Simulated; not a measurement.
Consider vertical energies of changing the electron count of C2H4AlCl, SMILES C=[C]([AlH2])Cl (unnamed code's Python interface).

The script, `run_ip.py`:
```python
'''Removing and adding an electron on C2H4AlCl at fixed geometry.'''

import dft
from ase import Atoms


def energy(molecule, charge=0, unpaired=0):
    calc = (
        molecule.calculation()
        .basis(gaussian='def2-SVPD')
        .functional('b3lyp')
    )
    if charge:
        calc = calc.charge(charge)
    if unpaired:
        calc = calc.spin('collinear', total=unpaired)
    report = calc.run(threads=1).report
    if report['published_state_doubts']:
        print('  doubts:', report['published_state_doubts'])
    return report['free_energy_ev']


def main() -> None:
    atoms = Atoms(['C', 'C', 'Al', 'Cl', 'H', 'H', 'H', 'H'], positions=[
        (-1.2485, 0.5631, -0.0583),
        (-0.2561, -0.0601, -0.5669),
        (1.2796, -0.4827, 0.5455),
        (-0.1742, -0.5604, -2.2488),
        (-2.1493, 0.8296, -0.7166),
        (-1.3121, 0.9471, 0.9649),
        (1.3667, -0.029, 2.0943),
        (2.5861, -1.2648, -0.07),
    ])
    mol = dft.Crystal.molecule_from_ase(atoms)

    # delta-SCF style differences, no relaxation
    parent = energy(mol, 0, 0)
    cation = energy(mol, 1, 1)
    print(f'E(N)   = {parent:.5f} eV')
    print(f'E(N-1) = {cation:.5f} eV  (1 unpaired)')
    print(f'vertical ionisation energy {cation - parent:.3f} eV')
    anion = energy(mol, -1, 1)
    print(f'E(N+1) = {anion:.5f} eV  (1 unpaired)')
    print(f'vertical electron affinity {parent - anion:.3f} eV' + ('' if anion < parent else ' (unbound in this basis)'))
    print(f'fundamental gap IP - EA = {cation + anion - 2 * parent:.3f} eV')


if __name__ == '__main__':
    main()
```

What does it cost to change the electron count at this fixed geometry?

At this unrelaxed geometry removing an electron costs 10.02 eV and adding one releases 0.31 eV.

The run itself:

`python run_ip.py` gives:
```text
E(N)   = -21251.23547 eV
E(N-1) = -21241.22035 eV  (1 unpaired)
vertical ionisation energy 10.015 eV
E(N+1) = -21251.54090 eV  (1 unpaired)
vertical electron affinity 0.305 eV
fundamental gap IP - EA = 9.710 eV
```

What to keep in mind:
- Total energies depend on the basis set; only differences at equal settings carry meaning.
- The geometry is a force-field or estimated start, not a minimum of this method, and the basis set is short of its limit. All parts are taken at fixed geometry, without zero-point energy. At an unrelaxed start these energies can be a whole eV from those at the minimum, and a small affinity can change sign.
- b3lyp holds the VWN-RPA fit, as in Gaussian; the form of ORCA and Turbomole is b3lyp5.
- Timing: 60 s on 1 thread of Arm Neoverse V2 (shared host), peak memory 0.54 GiB.
